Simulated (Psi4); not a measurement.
# C2H3AlF2 (SMILES C=[CH][Al]([F])[F]) at CAM-B3LYP/def2-SVP

What is the energy change on altering one bond length of C2H3AlF2 at CAM-B3LYP/def2-SVP? The job is set up through a Python script.

The calculation is run with Psi4 1.11.

2 further runs of the same task are left out: 2 set aside as unsound or not needed. Runs told in other sessions of the task aren't counted.

## (1) The system as given

C2H3AlF2 has 8 atoms, charge 0, and is taken as a singlet. SMILES: `C=[CH][Al]([F])[F]`. The coordinates come from a PBE0-D4/def2-TZVP relaxation.

Bond lengths: C1–C2 1.335 Å, C2–Al3 1.916 Å, Al3–F4 1.642 Å, Al3–F5 1.643 Å, C1–H6 1.087 Å, C1–H7 1.088 Å, C2–H8 1.089 Å. Angles: C1–C2–Al3 120.5°, C2–Al3–F4 122.8°, C2–Al3–F5 119.7°, F4–Al3–F5 117.5°, C1–C2–H8 117.7°, Al3–C2–H8 121.8°, C2–C1–H6 122.1°, C2–C1–H7 122.3°, H6–C1–H7 115.6°.

## (2) Energy and forces at CAM-B3LYP/def2-SVP

File calc.py:

```python
import psi4

psi4.set_memory('2200 MB')
psi4.set_num_threads(1)
psi4.set_output_file('output.dat', False)

mol = psi4.geometry("""
0 1
C      0.445300     0.001300     1.323800
C     -0.228200    -0.569400     0.322600
Al    -0.280600     0.251400    -1.407900
F     -1.090500    -0.401900    -2.677800
F      0.509600     1.669800    -1.660300
H      0.981300     0.938700     1.198400
H      0.494600    -0.438800     2.317600
H     -0.739400    -1.508200     0.528100
units angstrom
symmetry c1
""")

psi4.set_options({
    'puream': True,
    'e_convergence': 1e-09,
    'd_convergence': 1e-08,
    'scf_type': 'pk',
    'dft_radial_points': 99,
    'dft_spherical_points': 590,
})

E, wfn = psi4.gradient("cam-b3lyp/def2-SVP", molecule=mol, return_wfn=True)
psi4.oeprop(wfn, "WIBERG_LOWDIN_INDICES", "QUADRUPOLE", "MULLIKEN_CHARGES")
print('gradient / Eh bohr^-1')
print(E.np.round(6))
print(f'energy = {wfn.energy():.10f} Eh')
```

Launch:

```bash
python calc.py
```

output.dat:

```text
[...]
  Running in c1 symmetry.
[...]
  Nuclear repulsion =  202.225490550391129
[...]
  Multiplicity = 1
[...]
  Nalpha       = 23
  Nbeta        = 23
[...]
    Number of basis functions: 89
[...]
   @RKS iter   1:  -519.61239702089119   -8.69648e-01   8.80109e-03 ADIIS/DIIS
[...]
   @RKS iter  12:  -519.88059015208785   -1.47793e-12   1.96456e-09 DIIS
[...]
    Orbital Energies [Eh]
    ---------------------
    Doubly Occupied:
       1A    -56.134290     2A    -24.724731     3A    -24.724684
       4A    -10.286894     5A    -10.261876     6A     -4.239465
       7A     -2.798965     8A     -2.794711     9A     -2.791573
      10A     -1.204947    11A     -1.195812    12A     -0.846749
      13A     -0.648868    14A     -0.555811    15A     -0.534835
      16A     -0.507437    17A     -0.495356    18A     -0.486579
      19A     -0.474097    20A     -0.468996    21A     -0.460389
      22A     -0.381468    23A     -0.359635
[...]
  @RKS Final Energy:  -519.88059015208785
   => Energetics <=
    Nuclear Repulsion Energy =            202.2254905503911289
    One-Electron Energy =               -1123.0265618779553733
    Two-Electron Energy =                 439.3458336432794340
    DFT Exchange-Correlation Energy =     -38.4253524678029947
    Empirical Dispersion Energy =           0.0000000000000000
    VV10 Nonlocal Energy =                  0.0000000000000000
    Total Energy =                       -519.8805901520878479
[...]
  -Total Gradient:
     Atom            X                  Y                   Z
    ------   -----------------  -----------------  -----------------
       1        0.000395630216     0.000386702953     0.000420346056
       2        0.000078466265    -0.002862389232     0.005735234483
       3        0.000195319239     0.003551138196    -0.006191484698
       4        0.002773821009     0.001934973735     0.004927194582
       5       -0.002763422864    -0.005054173910     0.001071528632
       6       -0.003015167512    -0.005251229522     0.000689479974
       7       -0.000259005335     0.002439420837    -0.005443170300
       8        0.002609438174     0.004898895333    -0.001245548332
[...]
 Multipole Moments:
 ------------------------------------------------------------------------------------
     Multipole            Electronic (a.u.)      Nuclear  (a.u.)        Total (a.u.)
 ------------------------------------------------------------------------------------
 L = 1.  Multiply by 2.5417464519 to convert [e a0] to [Debye]
 Dipole X            :         -1.4215808            1.4983895            0.0768086
 Dipole Y            :          2.0649732           -2.3740520           -0.3090788
 Dipole Z            :         -8.3587608            9.1874944            0.8287335
 Magnitude           :                                                    0.8878223
 L = 2.  Multiply by 1.3450342976 to convert [e a0^2] to [Debye ang]
 Quadrupole XX       :        -82.9689112           58.2710303          -24.6978809
 Quadrupole XY       :        -54.8203663           52.8222674           -1.9980989
[...]
  Mulliken Charges: (a.u.)
   Center  Symbol    Alpha    Beta     Spin     Total
       1     C     3.00157  3.00157  0.00000 -0.00313
       2     C     3.15338  3.15338  0.00000 -0.30676
       3    AL     6.01674  6.01674  0.00000  0.96652
       4     F     4.69235  4.69235  0.00000 -0.38470
       5     F     4.69355  4.69355  0.00000 -0.38710
       6     H     0.47840  0.47840  0.00000  0.04320
       7     H     0.48150  0.48150  0.00000  0.03699
       8     H     0.48251  0.48251  0.00000  0.03498
   Total alpha = 23.00000, Total beta = 23.00000, Total charge =  0.00000
[...]
```

The script printed:

```text
gradient / Eh bohr^-1
[[ 3.960e-04  3.870e-04  4.200e-04]
 [ 7.800e-05 -2.862e-03  5.735e-03]
 [ 1.950e-04  3.551e-03 -6.191e-03]
 [ 2.774e-03  1.935e-03  4.927e-03]
 [-2.763e-03 -5.054e-03  1.072e-03]
 [-3.015e-03 -5.251e-03  6.890e-04]
 [-2.590e-04  2.439e-03 -5.443e-03]
 [ 2.609e-03  4.899e-03 -1.246e-03]]
energy = -519.8805901521 Eh
```

It took 23 s on 1 thread of Intel Xeon Platinum 8488C (Sapphire Rapids), shared host; peak memory 1.2 GiB.

## (3) The distorted shape: a single-point energy at CAM-B3LYP/def2-SVP

File job.py:

```python
import psi4

psi4.set_memory('2200 MB')
psi4.set_num_threads(1)
psi4.set_output_file('c2h3alf2.out', False)

m = psi4.geometry("""
0 1
C      0.33506545    -0.88322964     2.62010149
C     -0.93766510    -1.96169634     0.72810770
Al    -1.03668674    -0.41060914    -2.54206336
F     -2.56717593    -1.64516722    -4.94182657
F      0.45657484     2.26977839    -3.01903024
H      1.85438825     1.77388591     2.26464779
H      0.42822895    -1.71489811     4.49811131
H     -1.90369309    -3.73577123     1.11644641
units au
symmetry c1
no_reorient
no_com
""")

options = {'basis': 'def2-SVP', 'puream': True, 'e_convergence': 1e-09, 'd_convergence': 1e-08, 'scf_type': 'pk', 'dft_radial_points': 99, 'dft_spherical_points': 590}
psi4.set_options(options)

energy_value, wavefunction = psi4.energy("cam-b3lyp", return_wfn=True)
print(f'cam-b3lyp energy: {energy_value:.10f} Eh')
```

Launch:

```bash
python job.py
```

c2h3alf2.out:

```text
[...]
  Running in c1 symmetry.
[...]
  Nuclear repulsion =  200.738402436213477
[...]
  Multiplicity = 1
[...]
  Nalpha       = 23
  Nbeta        = 23
[...]
    Number of basis functions: 89
[...]
   @RKS iter   1:  -519.50552867962836   -9.45397e-01   9.05915e-03 ADIIS/DIIS
[...]
   @RKS iter  12:  -519.80400035877938   -4.32010e-12   3.19950e-09 DIIS
[...]
    Orbital Energies [Eh]
    ---------------------
    Doubly Occupied:
       1A    -56.137979     2A    -24.726672     3A    -24.724238
       4A    -10.324078     5A    -10.267555     6A     -4.242747
       7A     -2.802285     8A     -2.797935     9A     -2.794976
      10A     -1.205814    11A     -1.196331    12A     -0.843925
      13A     -0.630124    14A     -0.549075    15A     -0.536427
      16A     -0.506703    17A     -0.492547    18A     -0.487314
      19A     -0.469532    20A     -0.461295    21A     -0.439126
      22A     -0.364013    23A     -0.363692
[...]
  @RKS Final Energy:  -519.80400035877938
   => Energetics <=
    Nuclear Repulsion Energy =            200.7384024362134767
    One-Electron Energy =               -1119.9937697504128664
    Two-Electron Energy =                 437.7742272742582372
    DFT Exchange-Correlation Energy =     -38.3228603188382095
    Empirical Dispersion Energy =           0.0000000000000000
    VV10 Nonlocal Energy =                  0.0000000000000000
    Total Energy =                       -519.8040003587793763
[...]
 Multipole Moments:
 ------------------------------------------------------------------------------------
     Multipole            Electronic (a.u.)      Nuclear  (a.u.)        Total (a.u.)
 ------------------------------------------------------------------------------------
 L = 1.  Multiply by 2.5417464519 to convert [e a0] to [Debye]
 Dipole X            :         35.6933954          -35.7090112           -0.0156158
 Dipole Y            :         20.0228475          -20.4627576           -0.4399101
 Dipole Z            :         77.5176748          -76.7260743            0.7916005
 Magnitude           :                                                    0.9057572
[...]
```

On the terminal:

```text
cam-b3lyp energy: -519.8040003588 Eh
```

It took 17 s on 1 thread of Intel Xeon Platinum 8488C (Sapphire Rapids), shared host; peak memory 1.2 GiB.

## (4) Summary of results

At CAM-B3LYP/def2-SVP:

| quantity | value |
| --- | --- |
| first shape: total energy | -519.88059 Eh |
| first shape: dipole moment | 2.26 D |
| first shape: HOMO energy | -9.79 eV |
| first shape: LUMO energy | -0.07 eV |
| first shape: HOMO–LUMO gap | 9.72 eV |
| first shape: largest force on an atom | 0.367 eV/Å |
| distorted shape: total energy | -519.80400 Eh |
| distorted shape: dipole moment | 2.30 D |
| distorted shape: HOMO energy | -9.90 eV |
| distorted shape: LUMO energy | -0.10 eV |
| distorted shape: HOMO–LUMO gap | 9.80 eV |
| energy change with the C1–H6 bond stretched from 1.087 to 1.631 Å | 2.084 eV |

In words: With the C1–H6 bond stretched from 1.087 to 1.631 Å the energy rises by 2.08 eV (48 kcal/mol). The first shape isn't relaxed at this level, so the change isn't measured from a minimum. The largest force (first shape) is 0.37 eV/Å: the shape isn't a stationary point for this species at this level. Mulliken charges (first shape) run from -0.39 on F5 to +0.97 on Al3.
